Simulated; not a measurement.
**AlO2: properties of a relaxed candidate**

This session takes a relaxed cell of AlO2 and sets out to see whether it has a gap, which orbitals make up the states near it and how charge is shared.

Computed with an electronic-structure code (DFT PBE, scalar-relativistic, plane waves, PAW, unless a step's input says otherwise).

1 further run of the same task is left out (it didn't finish).

### 1 Starting point

The structure is orthorhombic, space group Amm2 (No. 38). Conventional cell: a = 3.546 Å, b = 3.492 Å, c = 5.113 Å, α = 90.00°, β = 90.00°, γ = 90.00°. Al (site symmetry mm2) has 5 O at 1.82 to 1.89 Å as nearest neighbours. Around O (site symmetry mm2) lie 3 Al at 1.84 to 1.89 Å. O (site symmetry mm2) is surrounded by 2 Al at 1.82 Å.

As a file:

```
CELL_PARAMETERS angstrom
3.54582 0.00000 0.00000
0.00000 1.74602 2.55661
0.00000 -1.74602 2.55661
ATOMIC_POSITIONS crystal
Al 0.00000 0.00020 0.00020
O 0.00000 0.63983 0.63983
O 0.50000 0.08217 0.08217
```

It is the end of an earlier relaxation with the same method, from a generated guess; it is a trial structure. At a tolerance of 0.05 Å it has space group Amm2 (No. 38); it has 10.55 Å³/atom, an uncorrected energy of -2.00 eV/atom over the elements.

### 2 Static run: bands, density of states and charges

Contents of input.yaml:

```yaml
crystal:
  lattice:
    - [3.5458168728, 0.0, 0.0]
    - [0.0, 1.7460155097, 2.5566118187]
    - [0.0, -1.7460155097, 2.5566118187]
  atoms:
    - { symbol: Al, position: [0.0, 1.000204035, 1.000204035] }
    - { symbol: O, position: [0.0, 0.6398283057, 0.6398283057], spin: 0.29 }
    - { symbol: O, position: [0.5, 0.0821732893, 0.0821732893], spin: 0.64 }
basis:
  ecutwfc: 420
kpoints:
  mp_grid: { grid: [14, 16, 16] }
  band_path:
    path:
      - [[0.0, 0.0, 0.0], [0.0, 0.5, 0.5], [0.0, 0.63339783, 0.36660217]]
      - [[0.0, 0.36660217, -0.36660217], [0.0, 0.0, 0.0], [0.5, 0.0, 0.0], [0.5, 0.36660217, -0.36660217]]
      - [[0.5, 0.63339783, 0.36660217], [0.5, 0.5, 0.5], [0.0, 0.5, 0.5]]
      - [[0.0, 0.0, 0.0], [0.0, 0.5, 0.0], [0.5, 0.5, 0.0], [0.5, 0.0, 0.0], [0.5, 0.5, 0.5]]
    npoints: 14
hamiltonian:
  xc: pbe
scf:
  occupations: { method: gaussian, width: 0.1 }
  n_extra_bands: 7
output:
  forces: true
  stress: true
  eigenvalues: true
  populations: true
  dos: { projected: true, de: 0.02, nscf_kmesh: { grid: [17, 20, 20] } }
  bader: true
  write_density: true
  write_potential: true
  elf: true
  volumetric_format: npy
magnetization:
  spin_polarized: true
checkpoint:
  read: start.run
  write: ck
  compress: false
  write_wavefunctions: false
  write_every: 100000
```

Command:

```console
$ dft run input.yaml --threads 1 --pin off --max-ram 2560MiB --backend cpu --events-out ev --progress --plain --runs-dir out
```

Standard output:

```text
Warning: checkpoint.read: spin seed differs: saved 957727356953…, current 967dfaeefa9c…; the loaded state replaces the seed-built initial guess (but the starting_ns of a DFT+U solve that opens without the state's occupation matrices), so the run may converge into the producing seed's basin, or, where the symmetry group that follows from this deck's starting moments and starting_ns does not hold the saved magnetisation, lose that magnetisation at its first build. Where atoms have moved since the state was saved, this difference can also decide whether moments are moved with them. A self-consistent run of this deck without the state starts from its starting moments and, under a DFT+U term, its starting_ns
Warning: RAYON_NUM_THREADS=1 ignored (pool sized by the plan → 1); use --threads N
scf.n_extra_bands = 7 over 8 filled bands (N_el = 15.0): the run solves 15 bands
Engine: dft, x86_64-unknown-linux-gnu
Pseudopotentials: kind: paw
Pseudopotential: Al, paw, valence charge 3, recommended cutoff 420 eV (normal), Al.paw
Pseudopotential: O, paw, valence charge 6, recommended cutoff 420 eV (normal), O.paw
Functional definition: PBE
  parameter kappa = 0.804
  parameter beta = 0.06672455060314922
  exchange = pbe_x(kappa = kappa, mu = beta*pi^2/3)
  correlation = pbe_c(beta = beta)
Crystal: 3 atoms, lattice volume = 31.656 Å³
Basis set: ecut = 420 eV, 623 PW (Γ), exchange–correlation on 48×48×48 points (8 copies of the dense FFT grid, shifted against one another)
Bands: 15, of which v1, the nominal top of the filled ones, is band 8 counted from 1 (7 counted from 0)
Symmetry: 4 space group operations
Space group: Amm2 (ITA 38), of the structure as read, at distance tolerance 3.2e-5 Å
Magnetic group: BNS 38.187 (UNI 285), of the structure as read, at distance tolerance 3.2e-5 Å
k-points: 584 of 3584 (time reversal used)
Non-local potential: Al, projectors of the file, l = 0: 2, l = 1: 2, l = 2: 1
Non-local potential: O, projectors of the file, l = 0: 2, l = 1: 2, l = 2: 1
PAW form: soft (Blöchl's): semilocal exchange-correlation on the pseudo side does not see the compensation charge
PAW one-centre angular grid: Al, 110 points (default); XC on 64 Gauss nodes
PAW one-centre angular grid: O, 110 points (default); XC on 64 Gauss nodes
Initial density: read from a saved state, or passed on in memory by an earlier SCF of this step, an earlier step, the calling program or the single point that the run made first
Stability of the state it starts from, as read at its close in the collinear treatment: not read negative (Ritz values of 1 − χ₀K, real part plus size of imaginary part, from 0.69 to 1.4, by its mixing steps under the symmetry group of the SCF that read it); its run was given moments
Starting moments: Σ|m| = 0.93 μB on 2 of 3 sites; this step starts from the density that it was given
Initial wavefunctions: pseudopotential atomic-orbital guess
Functional: x = pbe(κ = 0.804, μ = 0.2195149727645171), c = pbe(β = 0.06672455060314922)
iter 1 solved again at ethr=6.17e-8 eV; its pass at ethr=3.10e-3 eV (dr2=9.25e-6 eV) is discarded
SCF iter   1: F=—  HF=-1673.445001 eV  |F-HF|=—  |Δ(HF+E_count)|=         —  Δρ=2.29e-7 (↑1.15e-7 ↓2.29e-7)  dr2=1.24e-11  dr2_m=5.28e-12  M=0.983 μB ∫|m|=1.034 μB  β_m=0.30  ethr=6.17e-8  ⟨swp⟩=2.9  Hψ=140182  notcnv=0
eigensolver tolerance schedule: the retry pair's looser diagonalisation over-reported the residual by 748916.94 of it (diagonalisation noise at an unbounded share of the residual, at the tolerance the schedule requests for it); recorded, not acted on — ethr = c·dr2/N_el stays at c = 1.0e-1
preconditioner: auto → none  [metal: Δε(μ)=0.009 eV  Ē_g=19.538 eV  σ=0.100 eV  W_gap=0.05  n_scr=6 (ndim 8)  ℏωp=25.6 eV  f_vac=0.000  D(μ)=0.64/eV (n_scr^D=2)]
SCF iter   2: F=-1673.445001 eV  HF=-1673.445001 eV  |F-HF|=4.09e-12  |Δ(HF+E_count)|=   4.25e-9  Δρ=8.99e-8 (↑8.99e-8 ↓8.44e-8)  dr2=6.61e-12  dr2_m=4.52e-13  M=0.983 μB ∫|m|=1.034 μB  ethr=1.00e-12  ⟨swp⟩=8.0  Hψ=95185  notcnv=0
SCF 1 converged in 2 iterations: F = -1673.445001 eV  dr2 = 6.61e-12
NSCF: frozen V_eff on 158 k-points
NSCF: frozen V_eff on 999 k-points
SCF converged after 2 iterations
Magnetization: 0.9828 μB (7.9914 up, 7.0086 down)
Absolute magnetization: 1.0340 μB (∫|ρ↑−ρ↓|, with the PAW one-centre terms)
Spin contamination: 0.0034 ħ² per cell (⟨S²⟩ above its minimum at these occupations)
Per-site moments (μB) at R_I (Å): [(-0.005291725302612708, 0.7514830618702294), (0.2664165928530943, 0.7601062001783349), (0.5841647925486912, 0.7514830618702294)]
Free energy (F): -1673.445001 eV
Harris-Foulkes:  -1673.445001 eV  (|F-HF|=4.09e-12)
Internal energy: -1673.441785 eV  (E = F + TS)
E sigma→0 (E₀):  -1673.443393 eV
Entropy (-TS):   -0.003216 eV (-1.072 meV/atom)
Fermi energy:    4.760295 eV
--- Per-component energies (eV) ---
  E_band       = -29.129836
  E_kinetic    = 376.141245
  E_local      = -736.446985  (includes V_loc(G=0)·N_el)
  E_nonlocal   = 106.169204
  E_hartree    = 258.868542
  E_xc         = -187.423963
  E_vxc        = -217.354513  (∫ρ·V_xc dr)
  E_paw        = -783.777401  (= ΣΔE_a)
  E_vpaw       = -75.380729  (= ΣTr[D̂ρ^β])
  E_aug_tail   = 0.004862  (compensation charges beyond the density's cutoff)
  E_ewald      = -706.977289
  E_smearing   = -0.003216  (= −TS)
  E_closure    = -0.000000  (closes the sum)
  Σ components = -1673.445001   (vs F -1673.445001, Δ=0.00e0)
--- Forces (eV/Å), atoms counted from 1 ---
  atom   1  Al     0.00000000     0.00000000     0.00028628
  atom   2  O      0.00000000     0.00000000    -0.00021445
  atom   3  O      0.00000000     0.00000000    -0.00007140
  max |Σ_I F_I| component: 4.35e-7 eV/Å
--- Stress (GPa, compression-positive) ---
        0.008143       0.000000       0.000000
        0.000000      -0.016087       0.000000
        0.000000       0.000000       0.013009
  P = ⅓ Tr σ = 0.0017 GPa (0.017 kbar)
--- Band table (eV; the first three rows and the last of 1168) ---
  k-point 0 ↑: bands = ["-14.3492", "-11.6499", "-0.2922", "0.6433", "2.0899", "3.7834", "3.9385", "4.2808", "9.3662", "15.1570", "15.3663", "20.3618", "20.3857", "22.5479", "24.1125"]
  k-point 1 ↑: bands = ["-14.3188", "-11.6651", "-0.2595", "0.6192", "2.0293", "3.6902", "3.9281", "4.2407", "9.5308", "15.1657", "15.4623", "20.3413", "20.3416", "22.4641", "24.2400"]
  k-point 2 ↑: bands = ["-14.2291", "-11.7117", "-0.1628", "0.5415", "1.8741", "3.4436", "3.9007", "4.1228", "9.9764", "15.1798", "15.7338", "20.2177", "20.3334", "22.1658", "24.4264"]
  k-point 583 ↓: bands = ["-12.2427", "-11.1844", "-0.7798", "0.8086", "1.5299", "2.0194", "4.0890", "4.2081", "13.3045", "16.6737", "17.4985", "19.5135", "20.6762", "21.9600", "22.8534"]
--- Löwdin populations: 3 sites ---
  site symbol       q [e]    m [muB]
     0     Al      1.6757    -0.0405
     1      O      6.6920     0.3066
     2      O      6.5290     0.7235
  spilling = 0.006889 (of n_electrons = 15.000000)
--- Bader charges: 3 sites ---
  site symbol  charge [e]  shift [e]    m [muB]
     0     Al      2.5438     0.0019    -0.0084
     1      O     -1.4547     0.0009     0.2954
     2      O     -1.0892     0.0010     0.6959
  estimated error of the sums over rays = 4.4e-4 e
```

Wall time 90 s (1 thread of Intel Xeon Platinum 8375C at 2.90GHz (Ice Lake), shared host); peak memory 0.86 GiB.

start.run is the saved state of the run that this one goes on from.

Per atom:

```csv
atom,moment in the atom's sphere (μB),Löwdin electrons,Bader charge (e),Bader volume (Å³)
Al1,-0.01,1.68,+2.54,3.5
O2,0.27,6.69,-1.45,14.0
O3,0.58,6.53,-1.09,14.1
```

From bands.tsv, the levels nearest the Fermi level at the path's corners, in eV from the Fermi level:

| point | band 7 up | band 6 dn | band 8 up | band 7 dn | band 8 dn | band 9 up | band 9 dn |
| --- | --- | --- | --- | --- | --- | --- | --- |
| Γ | -0.82 | -0.27 | -0.48 | 0.31 | 1.00 | 4.61 | 4.81 |
| Y | -1.19 | -1.07 | -0.99 | -0.20 | 0.70 | 7.49 | 7.58 |
| C0 | -1.57 | -1.00 | -1.23 | -0.79 | 0.11 | 8.49 | 8.62 |
| Σ0 | -1.57 | -1.00 | -1.23 | -0.79 | 0.11 | 8.49 | 8.62 |
| Γ | -0.82 | -0.27 | -0.48 | 0.31 | 1.00 | 4.61 | 4.81 |
| Z | -2.02 | -1.62 | -0.72 | -0.15 | 0.20 | 7.09 | 7.29 |
| A0 | -2.00 | -1.75 | -0.41 | -1.59 | 1.12 | 8.82 | 8.86 |
| E0 | -2.00 | -1.75 | -0.41 | -1.59 | 1.12 | 8.82 | 8.86 |
| T | -2.61 | -2.74 | -1.40 | -0.67 | -0.55 | 8.49 | 8.54 |
| Y | -1.19 | -1.07 | -0.99 | -0.20 | 0.70 | 7.49 | 7.58 |
| Γ | -0.82 | -0.27 | -0.48 | 0.31 | 1.00 | 4.61 | 4.81 |
| S | -1.95 | -1.63 | -1.10 | -1.18 | 0.19 | 8.21 | 8.40 |
| R | -1.28 | -1.08 | -0.06 | -0.56 | 1.63 | 7.13 | 7.14 |
| Z | -2.02 | -1.62 | -0.72 | -0.15 | 0.20 | 7.09 | 7.29 |
| T | -2.61 | -2.74 | -1.40 | -0.67 | -0.55 | 8.49 | 8.54 |

States per cell in windows of 1 eV, from dos.tsv and pdos.tsv (zero at the Fermi level):

```
from  to  total  Al 3p  O 2p
  -7  -6   0.49   0.03  0.37
  -6  -5   1.15   0.10  0.88
  -5  -4   1.44   0.16  1.20
  -4  -3   2.16   0.19  1.91
  -3  -2   1.77   0.08  1.64
  -2  -1   2.13   0.04  2.04
  -1   0   1.86   0.02  1.81
   0   1   0.74   0.01  0.72
   1   2   0.25   0.00  0.24
   2   3   0.00   0.00  0.00
   3   4   0.00   0.00  0.00
   4   5   0.01   0.00  0.00
   5   6   0.08   0.01  0.01
```

Below -7 eV lie 4 or so more states.

The maps below are laid out on this run's own conventional cell (a, b, c = 3.546, 3.492, 5.113 Å).

Density in a lattice plane of the grid's cell (edges 3.49 and 5.11 Å, at 0.000 of the third edge), which holds Al and O.

Ten even steps from ' ' (0.05 e/Å³) to '@' (7.56 e/Å³):
```
                                
                                
                                
....                          ..
--::..                      ..::
##**--..                  ..--**
@@%%++::                  ::++%%
%%##==::                  ::==##
==--::..                  ..::--
....                          ..
                                
                                
                                
              ......            
            ..::--::..          
          ..--**##**--..        
          ::++%%@@%%++::        
          ::==##%%##==::        
          ..::--==--::..        
              ......            
```
Columns run along the first of these edges and rows up along the second, over one cell in 16 and 20 even steps from the bottom left corner. Atoms in the plane (fractional): Al at (0.00, 0.00), Al at (0.50, 0.50), O at (0.00, 0.64), O at (0.50, 0.14).

ELF in the same plane.

Ten even steps from '0' (0.01) to '9' (0.85):
```
0000356777653000
1111112333211111
8763100000001367
9996410000014699
9998631000136899
6899752000257998
2589862000268985
5799961000169997
8999840000048999
9998620000026899
7765300000003567
3321111111111123
0000136787631000
0001469999964100
0013689999986310
0025799868997520
0026898525898620
0016999757999610
0004899989998400
0002689999986200
```
Columns run along the first of these edges and rows up along the second, over one cell in 16 and 20 even steps from the bottom left corner. Atoms in the plane (fractional): Al at (0.00, 0.00), Al at (0.50, 0.50), O at (0.00, 0.64), O at (0.50, 0.14).

Both are smooth fields of the valence electrons: close to the nuclei they are not physical.

Spin density (up less down) in a lattice plane of the grid's cell (edges 3.49 and 5.11 Å, at 0.000 of the third edge), which holds Al and O.

Values in e/Å³, 12 rows by 8 columns:
```
0.00 0.00 0.00 0.00 0.00 0.00 0.00 0.00
0.00 0.00 0.00 0.00 0.00 0.00 0.00 0.00
0.00 0.01 0.00 0.00 0.00 0.00 0.00 0.01
0.28 0.09 0.01 0.00 0.00 0.00 0.01 0.09
0.14 0.06 0.00 0.00 0.00 0.00 0.00 0.06
0.00 0.00 0.00 0.00 0.00 0.00 0.00 0.00
0.00 0.00 0.00 0.00 0.00 0.00 0.00 0.00
0.00 0.00 0.00 0.00 0.00 0.00 0.00 0.00
0.00 0.00 0.00 0.01 0.00 0.01 0.00 0.00
0.00 0.00 0.01 0.09 0.28 0.09 0.01 0.00
0.00 0.00 0.00 0.06 0.14 0.06 0.00 0.00
0.00 0.00 0.00 0.00 0.00 0.00 0.00 0.00
```
Columns run along the first of these edges and rows up along the second, over one cell in 8 and 12 even steps from the bottom left corner. Atoms in the plane (fractional): Al at (0.00, 0.00), Al at (0.50, 0.50), O at (0.00, 0.64), O at (0.50, 0.14).

The highest ELF values outside the cores: 0.88 on the O–Al line, 0.6 Å from O; 0.88 beside O, off the lines to its neighbours, 0.6 Å from O; 0.86 in the shell around O, 0.7 Å from O.

[end of part 1 of 2]
